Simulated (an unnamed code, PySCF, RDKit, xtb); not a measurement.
**C2HFIn−: a search for the lowest isomer**

Only the formula C2HFIn− is given (charge -1). Aim: find the structure of lowest free energy at 600 K, then its properties.

Plan: many cheap relaxations first (GFN2-xTB), then density-functional screening, relaxation at r2SCAN-D4/def2-SVPD, vibrations and a final energy. The numbers are computed, not measured.

6 further runs of the same task are left out: 6 set aside as unsound or not needed.

**1. Possible bonding patterns**

All bonding patterns within simple valence rules are listed by program: one Lewis structure each, at most two rings and one unusual centre or charged pair. O–O, O–halogen and N–halogen bonds and N–N–N chains are not drawn. That gives 17 candidates.

c114 [CH-]=[C](F)[In] (triplet); c126 [C-]#[C][InH][F]; c217 F/[C-]=[CH]/[In] (triplet); c260 F/C=[C-]\[In] (triplet); c288 [CH-]=[C-][In+][F]; c329 F/C=[C-]/[In] (triplet); c369 F/C=[C-]\[In]; c454 F/C=[C-]/[In]; c512 [CH-]=[C](F)[In]; c530 F/[C-]=[CH]\[In] (triplet); c562 F[C-]1[CH-][In+]1; c594 F/[C-]=[CH]/[In]; c629 F[C]1=[C-][InH]1; c826 F/[C-]=[CH]\[In]; c867 [F][In]1[C-]=[CH]1; c869 F/[C-]=[C-]\[InH+]; c900 F/[C-]=[C-]/[InH+].

Candidates are built by distance geometry, with a force field where one applies, in up to four conformers (letters a to d). 16 starts with atoms placed at random are added, to find patterns that the rules miss.

**2. Search with GFN2-xTB**

All 33 starts are relaxed the same way. One of them, c454a (enumerated, embedded by distance geometry and UFF), in full:

start.xyz reads:

```xyz
5
c454a
C     -0.094083     0.938717    -1.148049
C     -0.136088    -0.017416    -0.244083
F      0.450415     0.736509    -2.342262
In    -1.138183     0.875016     1.706905
H     -0.473192     1.917871    -0.913325
```

Command:

```sh
$ xtb start.xyz --gfn 2 --opt --chrg -1
```

Output (excerpt; [...] marks lines left out):

```text
* xtb version 6.7.1
[...]
          :  # basis functions                  23          :
[...]
          :  # electrons                        20          :
[...]
          :  Hamiltonian                  GFN2-xTB          :
[...]
          :  net charge                         -1          :
          :  unpaired electrons                  0          :
[...]
   *** convergence criteria satisfied after 15 iterations ***
[...]
   *** GEOMETRY OPTIMIZATION CONVERGED AFTER 47 ITERATIONS ***
[...]
   *** convergence criteria satisfied after 3 iterations ***
[...]
         ::                     SUMMARY                     ::
         :::::::::::::::::::::::::::::::::::::::::::::::::::::
         :: total energy             -10.948612420356 Eh    ::
         :: gradient norm              0.000689895822 Eh/a0 ::
         :: HOMO-LUMO gap              4.510885656147 eV    ::
         ::.................................................::
         :: SCC energy               -11.070763123238 Eh    ::
         :: -> isotropic ES            0.164375270511 Eh    ::
         :: -> anisotropic ES          0.013723716059 Eh    ::
         :: -> anisotropic XC          0.006901940227 Eh    ::
         :: -> dispersion             -0.002716931601 Eh    ::
         :: repulsion energy           0.122150702881 Eh    ::
         :: add. restraining           0.000000000000 Eh    ::
         :: total charge              -1.000000000000 e     ::
         :::::::::::::::::::::::::::::::::::::::::::::::::::::
[...]
        10        2.0000           -0.1536976              -4.1823 (HOMO)
        11                          0.0120744               0.3286 (LUMO)
[...]
     #   Z          covCN         q      C6AA      α(0)
     1   6          1.907    -0.162    35.748     9.656
     2   6          1.722    -0.269    39.571    10.181
     3   9          0.605    -0.574    15.973     4.714
     4  49          1.346     0.081   448.454    51.711
     5   1          0.926    -0.075     4.772     3.416
[...]
     #   Z sym  total        # sym  WBO       # sym  WBO       # sym  WBO
 ---------------------------------------------------------------------------
     1   6      3.952 --     2      2.905     5      0.951
     2   6      3.626 --     1      2.905     4      0.700
     3   9      0.785 --     4      0.781
     4  49      1.598 --     3      0.781     2      0.700
     5   1      0.994 --     1      0.951
 ---------------------------------------------------------------------------
[...]
molecular dipole:
                 x           y           z       tot (Debye)
 q only:       -0.183      -0.044       2.323
   full:       -0.260       0.387       2.262       5.871
molecular quadrupole (traceless):
[...]
          | TOTAL ENERGY              -10.948612420356 Eh   |
          | GRADIENT NORM               0.000689895822 Eh/α |
          | HOMO-LUMO GAP               4.510885656147 eV   |
           -------------------------------------------------
[...]
```

**3. What the search left**

31 of the 33 relaxations converged; 19 ended on a minimum already found. 12 distinct structures remain:

```csv
label,start,SMILES after,spin,energy (kcal/mol),note
c679,random and drawn,[CH][C][In][F] ‡,singlet,0.0,
c869a,drawn and random,[F][C][C][In].[H] ‡,singlet,51.0,loosely bound
c900a,drawn,[F][C][C][In].[H] ‡,singlet,51.0,loosely bound
c812,random and drawn,[C-]#[C][InH][F],singlet,53.6,
c594a,drawn,[F][C]1[CH][In]1 ‡,singlet,69.6,bonds changed
c512a,drawn,[F][C]1[C][H][In]1 ‡,singlet,92.8,bonds changed
c260a,drawn,F/C=[C-]\[In],triplet,129.1,
c329a,drawn,F/C=[C-]/[In],triplet,129.1,
c530a,drawn,F/[C-]=[CH]\[In],triplet,131.0,
c114a,drawn,[CH-]=[C](F)[In],triplet,133.2,
c217a,drawn,F/[C-]=[CH]/[In],triplet,143.2,
c563,random,[C][In][CH][F] ‡,singlet,192.9,
```

‡ marks the bonded skeleton alone, with all bonds drawn single: no Lewis structure was assigned that passes a check against the bond lengths.

GFN2-xTB has no spin polarisation, so it can't rank spin states and is rough for open shells.

**4. Second filter: single points**

A choice of the minima (the low ones first, few conformers of a pattern, up to a cap) and the lowest that fell apart get a single point at r2SCAN-D4/def2-SVPD on the tight-binding geometry, and one at HF/STO-3G for comparison. The lowest singlets are also tried as triplets at the same geometry (label ending in t). The first, c679:

input.yaml reads:

```yaml
crystal:
  periodic: [false, false, false]
  atoms:
    - {symbol: C, position_ang: [0.450336, 1.081696, -1.325605]}
    - {symbol: C, position_ang: [0.147892, 0.997001, -0.152961]}
    - {symbol: F, position_ang: [-2.216217, -0.727536, 2.349600]}
    - {symbol: In, position_ang: [-0.524286, 0.798224, 2.188161]}
    - {symbol: H, position_ang: [0.720095, 1.158794, -2.359245]}
basis:
  gaussian:
    orbitals: def2-SVPD
total_charge: -1
hamiltonian:
  xc: r2scan
  dispersion: d4
scf:
  lower_state_search: off
```

Command:

```sh
$ dft run input.yaml --threads 1 --pin off --max-ram 2610MiB --events-out events.jsonl --progress --plain --runs-dir runs
```

Output (excerpt; [...] marks lines left out):

```text
Warning: RAYON_NUM_THREADS=1 ignored (pool sized by the plan → 1); use --threads N
Functional definition: r2SCAN
  name "r2SCAN"
[...]
940 factors; their error is unknown
[...]
mean field -9977.20662464 eV, -366.6555806619 hartree, gradient 8.0e-7 eV, S^2 0.000000; 0 other end points of the search recorded, 0 dependent functions left out
reference -9977.20664062 eV, -366.6555812492 hartree; 22, 22 occupied and 81, 81 virtual orbitals, 940 factors
Total energy: -9977.23116673 eV, -366.6564825673 hartree
Checks for a lower state left out: stability, starts, cluster_reference, orbital_swaps, neighbouring_geometries, increment
```

Run time: 2.6 s. Hardware: 1 thread of Arm Neoverse V1, shared host.

Relative energies in kcal/mol, each column from its lowest structure that stays in one piece:

```csv
label,SMILES,spin,GFN2-xTB,HF/STO-3G,r2SCAN-D4/def2-SVPD
c679,[CH][C][In][F] ‡,singlet,0.0,0.0,0.0
c679t,[CH][C][In][F] ‡,triplet,–,–,50.2
c812,[C-]#[C][InH][F],singlet,53.6,38.9,59.7
c869a,[F][C][C][In].[H] ‡,singlet,51.0,36.9,72.7
c900a,[F][C][C][In].[H] ‡,singlet,51.0,38.2,72.7
c812t,[C-]#[C][InH][F],triplet,–,–,98.7
c869at,[F][C][C][In].[H] ‡,triplet,–,–,104.9
```

‡ marks the bonded skeleton alone, with all bonds drawn single: no Lewis structure was assigned that passes a check against the bond lengths.

**5. Relaxing the best candidates**

3 candidates are relaxed at r2SCAN-D4/def2-SVPD (chosen among the lowest in one piece, with other spins of them). The first, c679:

input.yaml: that of step 4 with these lines changed.

```diff
@@ -9,9 +9,6 @@
 basis:
-  gaussian:
-    orbitals: def2-SVPD
+  gaussian: {orbitals: def2-SVPD}
 total_charge: -1
-hamiltonian:
-  xc: r2scan
-  dispersion: d4
-scf:
-  lower_state_search: off
+hamiltonian: {xc: r2scan, dispersion: d4}
+scf: {lower_state_search: off}
+relax: {f_tol: 0.003}
```

Command:

```sh
$ dft run input.yaml --threads 1 --pin off --max-ram 2610MiB --events-out events.jsonl --progress --plain --runs-dir runs
```

Output (excerpt; [...] marks lines left out):

```text
Warning: RAYON_NUM_THREADS=1 ignored (pool sized by the plan → 1); use --threads N
[...]
[... 2 set-up lines as earlier in the session ...]
[...]
940 factors; their error is unknown
[...]
mean field -9977.20662461 eV, -366.6555806607 hartree, gradient 6.6e-6 eV, S^2 0.000000; 0 other end points of the search recorded, 0 dependent functions left out
[...]
reference -9977.20664059 eV, -366.6555812480 hartree; 22, 22 occupied and 81, 81 virtual orbitals, 940 factors
relax step   1: F+E_penalty+E_count = -9977.23115072 eV  Δ(F+E_penalty+E_count) = +0.000e0 eV  max|allowed force component| = 2.472e0 eV/Å  Δτ_max = 0.0000 Å  (16 SCF iters, accepted)
[...]
relax step   6: F+E_penalty+E_count = -9977.50873861 eV  Δ(F+E_penalty+E_count) = -3.558e-4 eV  max|allowed force component| = 4.987e-3 eV/Å  Δτ_max = 0.0091 Å  (21 SCF iters, accepted)
[...]
relax step   7: F+E_penalty+E_count = -9977.50874015 eV  Δ(F+E_penalty+E_count) = -1.537e-6 eV  max|allowed force component| = 4.588e-4 eV/Å  Δτ_max = 0.0006 Å  (14 SCF iters, accepted)
Total energy: -9977.50875562 eV, -366.6666837708 hartree
Atom 0 at     0.382715     1.034531    -1.246705 Å, force     0.000204     0.000121    -0.000214 eV/Å
Atom 1 at    -0.066599     0.817220    -0.114223 Å, force    -0.000274    -0.000061     0.000459 eV/Å
Atom 2 at    -2.014450    -0.584624     2.122931 Å, force    -0.000001    -0.000036    -0.000116 eV/Å
Atom 3 at    -0.475227     0.839967     2.181695 Å, force     0.000065     0.000045     0.000099 eV/Å
Atom 4 at     0.751382     1.201086    -2.243748 Å, force     0.000006    -0.000069    -0.000227 eV/Å
Dipole moment:     0.355382     0.354968     0.163212 e Å
Checks for a lower state left out: stability, starts, cluster_reference, orbital_swaps, neighbouring_geometries, increment
```

Run time: 25 s. Hardware: 1 thread of Arm Neoverse V1, shared host.

Energy change by step (eV): 0.0000, -0.2293, -0.2636, -0.2768, -0.2772, -0.2776, -0.2776.

After the run. Bond lengths: C1–C2 1.238 Å, C2–In4 2.332 Å, F3–In4 2.098 Å, C1–H5 1.076 Å. Angles: C1–C2–In4 164.3°, C2–In4–F3 95.4°, C2–C1–H5 178.2°.

**6. The relaxed candidates**

```csv
label,spin,r2SCAN-D4/def2-SVPD (kcal/mol),"r2SCAN-D4/def2-SVPD, relaxed (kcal/mol)",time
c679,singlet,0.0,0.0,25 s
c812,singlet,59.7,40.5,30 s
c679t,triplet,50.2,43.6,1.9 min
```

c679: Bond lengths: C1–C2 1.238 Å, C2–In4 2.332 Å, F3–In4 2.098 Å, C1–H5 1.076 Å. Angles: C1–C2–In4 164.3°, C2–In4–F3 95.4°, C2–C1–H5 178.2°.

c812: Bond lengths: C1–C2 1.266 Å, C1–In4 2.016 Å, F3–In4 2.040 Å, In4–H5 1.727 Å. Angles: C2–C1–In4 171.1°, C1–In4–F3 119.2°, C1–In4–H5 140.7°, F3–In4–H5 100.1°.

c679t: Bond lengths: C1–C2 1.235 Å, C2–In4 2.143 Å, F3–In4 2.059 Å, C1–H5 1.074 Å. Angles: C1–C2–In4 176.4°, C2–In4–F3 114.9°, C2–C1–H5 179.1°.

**7. Vibrations and thermal terms**

The lowest few in one piece go on as finalists. Harmonic vibrations at r2SCAN-D4/def2-SVPD test each finalist and give the zero-point energy and the thermal terms. The first, c679:

input.yaml reads:

```yaml
crystal:
  periodic: [false, false, false]
  atoms:
    - symbol: C
      position_ang: [0.382715, 1.034531, -1.246705]
    - symbol: C
      position_ang: [-0.066599, 0.817220, -0.114223]
    - symbol: F
      position_ang: [-2.014450, -0.584624, 2.122931]
    - symbol: In
      position_ang: [-0.475227, 0.839967, 2.181695]
    - symbol: H
      position_ang: [0.751382, 1.201086, -2.243748]
basis:
  gaussian:
    orbitals: def2-SVPD
total_charge: -1
hamiltonian:
  xc: {name: r2SCAN}
  dispersion: d4
scf:
  lower_state_search: "off"
phonons: {}
```

Command:

```sh
$ dft run input.yaml --threads 1 --pin off --max-ram 2610MiB --events-out events.jsonl --progress --plain --runs-dir runs
```

Output (excerpt; [...] marks lines left out):

```text
Warning: RAYON_NUM_THREADS=1 ignored (pool sized by the plan → 1); use --threads N
[... 2 set-up lines as earlier in the session ...]
[...]
940 factors; their error is unknown
[...]
mean field -9977.48414328 eV, -366.6657792839 hartree, gradient 7.6e-7 eV, S^2 0.000000; 0 other end points of the search recorded, 0 dependent functions left out
[...]
reference -9977.48415873 eV, -366.6657798516 hartree; 22, 22 occupied and 81, 81 virtual orbitals, 940 factors
[...]
940 factors; their error is unknown
mean field -9977.48408510 eV, -366.6657771459 hartree, gradient 2.4e-6 eV, S^2 0.000000; 0 other end points of the search recorded, 0 dependent functions left out
[...]
reference -9977.48410054 eV, -366.6657777134 hartree; 22, 22 occupied and 81, 81 virtual orbitals, 940 factors
[...]
940 factors; their error is unknown
[...]
mean field -9977.48404051 eV, -366.6657755073 hartree, gradient 2.0e-6 eV, S^2 0.000000; 0 other end points of the search recorded, 0 dependent functions left out
[...]
reference -9977.48405596 eV, -366.6657760749 hartree; 22, 22 occupied and 81, 81 virtual orbitals, 940 factors
Total energy: -9977.50876589 eV, -366.6666841482 hartree
Atom 0 at     0.382715     1.034531    -1.246705 Å, force     0.000331     0.000190    -0.000481 eV/Å
Atom 1 at    -0.066599     0.817220    -0.114223 Å, force    -0.000325    -0.000062     0.000713 eV/Å
Atom 2 at    -2.014450    -0.584624     2.122931 Å, force     0.000572     0.000523     0.000067 eV/Å
Atom 3 at    -0.475227     0.839967     2.181695 Å, force    -0.000605    -0.000596    -0.000042 eV/Å
Atom 4 at     0.751382     1.201086    -2.243748 Å, force     0.000026    -0.000055    -0.000256 eV/Å
Dipole moment:     0.355378     0.354963     0.163206 e Å
Vibrations: 74.61 81.17 200.04 297.94 423.71 587.38 616.75 1992.41 3407.20 cm⁻¹, zero-point energy 0.476174 eV
Checks for a lower state left out: stability, starts, cluster_reference, orbital_swaps, neighbouring_geometries, increment
```

Run time: 95 s. Hardware: 1 thread of Arm Neoverse V1, shared host.

**8. Zero-point energy and free-energy terms**

At 600 K and 1 atm, ideal gas, rigid rotor and harmonic oscillator:

```csv
label,SMILES,spin,point group,lowest mode (cm⁻¹),zero-point (kcal/mol),G − E (kcal/mol)
c679,[CH][C][In][F] ‡,singlet,Cs,75,11.0,-35.6
c812,[C-]#[C][InH][F],singlet,Cs,95,8.6,-36.8
c679t,[CH][C][In][F] ‡,triplet,Cs,87,11.2,-35.1
```

‡ marks the bonded skeleton alone, with all bonds drawn single: no Lewis structure was assigned that passes a check against the bond lengths.

**9. The final energy**

Single points at CCSD(T)/def2-SVPD + MP2/def2-TZVPPD - MP2/def2-SVPD on the refined geometries decide the order.

c679, CCSD(T)/def2-SVPD:

input.yaml reads:

```yaml
basis:
  gaussian:
    orbitals: def2-SVPD
crystal:
  periodic: [false, false, false]
  atoms:
    - {symbol: C, position_ang: [0.382715, 1.034531, -1.246705]}
    - {symbol: C, position_ang: [-0.066599, 0.817220, -0.114223]}
    - {symbol: F, position_ang: [-2.014450, -0.584624, 2.122931]}
    - {symbol: In, position_ang: [-0.475227, 0.839967, 2.181695]}
    - {symbol: H, position_ang: [0.751382, 1.201086, -2.243748]}
correlation:
  method: ccsd_t
  frozen_orbitals: {C: 1, In: 4, F: 1, H: 0}
total_charge: -1
```

Command:

```sh
$ dft run input.yaml --threads 1 --pin off --max-ram 2610MiB --events-out events.jsonl --progress --plain --runs-dir runs
```

Output (excerpt; [...] marks lines left out):

```text
Warning: RAYON_NUM_THREADS=1 ignored (pool sized by the plan → 1); use --threads N
Functional definition: HF
  name "HF"
[...]
1134 factors; integrals over basis functions are off by at most 8.4e-4 eV
[...]
mean field -9927.84178569 eV, -364.8414562912 hartree, gradient 2.9e-6 eV, S^2 0.000000; 0 other end points of the search recorded, 0 dependent functions left out
7 core orbitals not correlated: weight in the atoms' cores, before any rotation towards them, 1.000 or more for the frozen orbitals, at most 0.000 for the correlated occupied ones
reference -9927.84178569 eV, -364.8414562912 hartree; 15, 15 occupied and 81, 81 virtual orbitals, 1134 factors
second order -15.13544908 eV of doubles, -0.00000000 eV of singles
cycle   1  -14.96763686 eV  change    1.7e-1 eV  update   1.3e-1
[...]
cycle  12  -15.62855386 eV  change    2.9e-6 eV  update   5.8e-6
perturbative correction -0.65570380 eV, -0.0240966704 hartree
Total energy: -9944.12604336 eV, -365.4398917227 hartree
```

Run time: 21 s. Hardware: 1 thread of Arm Neoverse V1, shared host; peak memory 0.49 GiB.

**10. c679 at MP2/def2-TZVPPD**

input.yaml: that of step 9 with these lines changed.

```diff
@@ -1,4 +1 @@
-basis:
-  gaussian:
-    orbitals: def2-SVPD
 crystal:
@@ -11,5 +8,5 @@
     - {symbol: H, position_ang: [0.751382, 1.201086, -2.243748]}
-correlation:
-  method: ccsd_t
-  frozen_orbitals: {C: 1, In: 4, F: 1, H: 0}
+basis:
+  gaussian: {orbitals: def2-TZVPPD.json}
+correlation: {method: mp2, frozen_orbitals: {C: 1, In: 4, F: 1, H: 0}}
 total_charge: -1
```

The basis set def2-TZVPPD is read from a file made from the Basis Set Exchange's data (not shown).

Command:

```sh
$ dft run input.yaml --threads 1 --pin off --max-ram 2610MiB --events-out events.jsonl --progress --plain --runs-dir runs
```

Output:

```text
Warning: RAYON_NUM_THREADS=1 ignored (pool sized by the plan → 1); use --threads N
[... 2 set-up lines as earlier in the session ...]
  exchange = exact_x
  correlation = 0
1311 factors; integrals over basis functions are off by at most 1.0e-3 eV
mean field evaluation 1: about -9931.9606 eV, gradient 2.0e1 eV
mean field evaluation 2: about -9932.0541 eV, gradient 2.0e1 eV
mean field evaluation 4: about -9933.4857 eV, gradient 3.7e0 eV
mean field evaluation 8: about -9933.5353 eV, gradient 2.9e-1 eV
mean field -9933.53594779 eV, -365.0507128888 hartree, gradient 6.9e-6 eV, S^2 0.000000; 0 other end points of the search recorded, 0 dependent functions left out
7 core orbitals not correlated: weight in the atoms' cores, before any rotation towards them, 1.000 or more for the frozen orbitals, at most 0.000 for the correlated occupied ones
reference -9933.53594779 eV, -365.0507128888 hartree; 15, 15 occupied and 165, 165 virtual orbitals, 1311 factors
second order -23.16111465 eV of doubles, -0.00000000 eV of singles
Total energy: -9956.69706244 eV, -365.9018681528 hartree
```

It took 8.1 s on 1 thread of Arm Neoverse V1, shared host.

**11. c812 at CCSD(T)/def2-SVPD**

input.yaml reads:

```yaml
crystal:
  periodic: [false, false, false]
  atoms:
    - {symbol: C, position_ang: [-0.365024, 0.955413, -0.341467]}
    - {symbol: C, position_ang: [-0.825997, 2.047699, -0.786269]}
    - {symbol: F, position_ang: [1.949722, -1.605319, 0.225785]}
    - {symbol: In, position_ang: [0.084865, -0.823383, 0.493509]}
    - {symbol: H, position_ang: [-0.626756, -2.062080, 1.464773]}
basis:
  gaussian: {orbitals: def2-SVPD}
correlation: {method: ccsd_t, frozen_orbitals: {C: 1, In: 4, F: 1, H: 0}}
total_charge: -1
```

Command:

```sh
$ dft run input.yaml --threads 1 --pin off --max-ram 2610MiB --events-out events.jsonl --progress --plain --runs-dir runs
```

Output (excerpt; [...] marks lines left out):

```text
Warning: RAYON_NUM_THREADS=1 ignored (pool sized by the plan → 1); use --threads N
[... 2 set-up lines as earlier in the session ...]
[...]
1132 factors; integrals over basis functions are off by at most 7.9e-4 eV
[...]
mean field -9926.05874487 eV, -364.7759307497 hartree, gradient 2.0e-6 eV, S^2 0.000000; 0 other end points of the search recorded, 0 dependent functions left out
7 core orbitals not correlated: weight in the atoms' cores, before any rotation towards them, 1.000 or more for the frozen orbitals, at most 0.000 for the correlated occupied ones
reference -9926.05874487 eV, -364.7759307497 hartree; 15, 15 occupied and 81, 81 virtual orbitals, 1132 factors
second order -15.25795010 eV of doubles, -0.00000000 eV of singles
cycle   1  -14.98457387 eV  change    2.7e-1 eV  update   1.3e-1
[...]
cycle  11  -15.65704448 eV  change    3.5e-5 eV  update   2.1e-5
perturbative correction -0.71292161 eV, -0.0261993859 hartree
Total energy: -9942.42871096 eV, -365.3775159076 hartree
```

It took 20 s on 1 thread of Arm Neoverse V1, shared host; peak memory 0.49 GiB.

**12. Free energies and the winner**

Energies in kcal/mol from c679; G adds the thermal terms to the CCSD(T)/def2-SVPD + MP2/def2-TZVPPD - MP2/def2-SVPD energy. The columns left of the relaxed level are at the tight-binding geometries.

```csv
label,SMILES,spin,r2SCAN-D4/def2-SVPD,"r2SCAN-D4/def2-SVPD, relaxed",HF/def2-SVPD,MP2/def2-SVPD,CCSD(T)/def2-SVPD + MP2/def2-TZVPPD - MP2/def2-SVPD,G,share at equilibrium,T1
c679,[CH][C][In][F] ‡,singlet,0.0,0.0,0.0,0.0,0.0,0.0,100.0 %,0.016
c812,[C-]#[C][InH][F],singlet,59.7,40.5,41.1,38.3,41.4,40.2,< 0.1 %,0.018
c679t,[CH][C][In][F] ‡,triplet,50.2,43.6,30.1,42.0,49.7,50.2,< 0.1 %,0.021
```

‡ marks the bonded skeleton alone, with all bonds drawn single: no Lewis structure was assigned that passes a check against the bond lengths.

Lowest found: c679, `[CH][C][In][F]` ‡, a singlet of point group Cs. Bond lengths: C1–C2 1.238 Å, C2–In4 2.332 Å, F3–In4 2.098 Å, C1–H5 1.076 Å. Angles: C1–C2–In4 164.3°, C2–In4–F3 95.4°, C2–C1–H5 178.2°.

```xyz
5

C     0.3827    1.0345   -1.2467
C    -0.0666    0.8172   -0.1142
F    -2.0145   -0.5846    2.1229
In   -0.4752    0.8400    2.1817
H     0.7514    1.2011   -2.2437
```

‡ marks the bonded skeleton alone, with all bonds drawn single: no Lewis structure was assigned that passes a check against the bond lengths.

(Continued in part 2 of 2.)
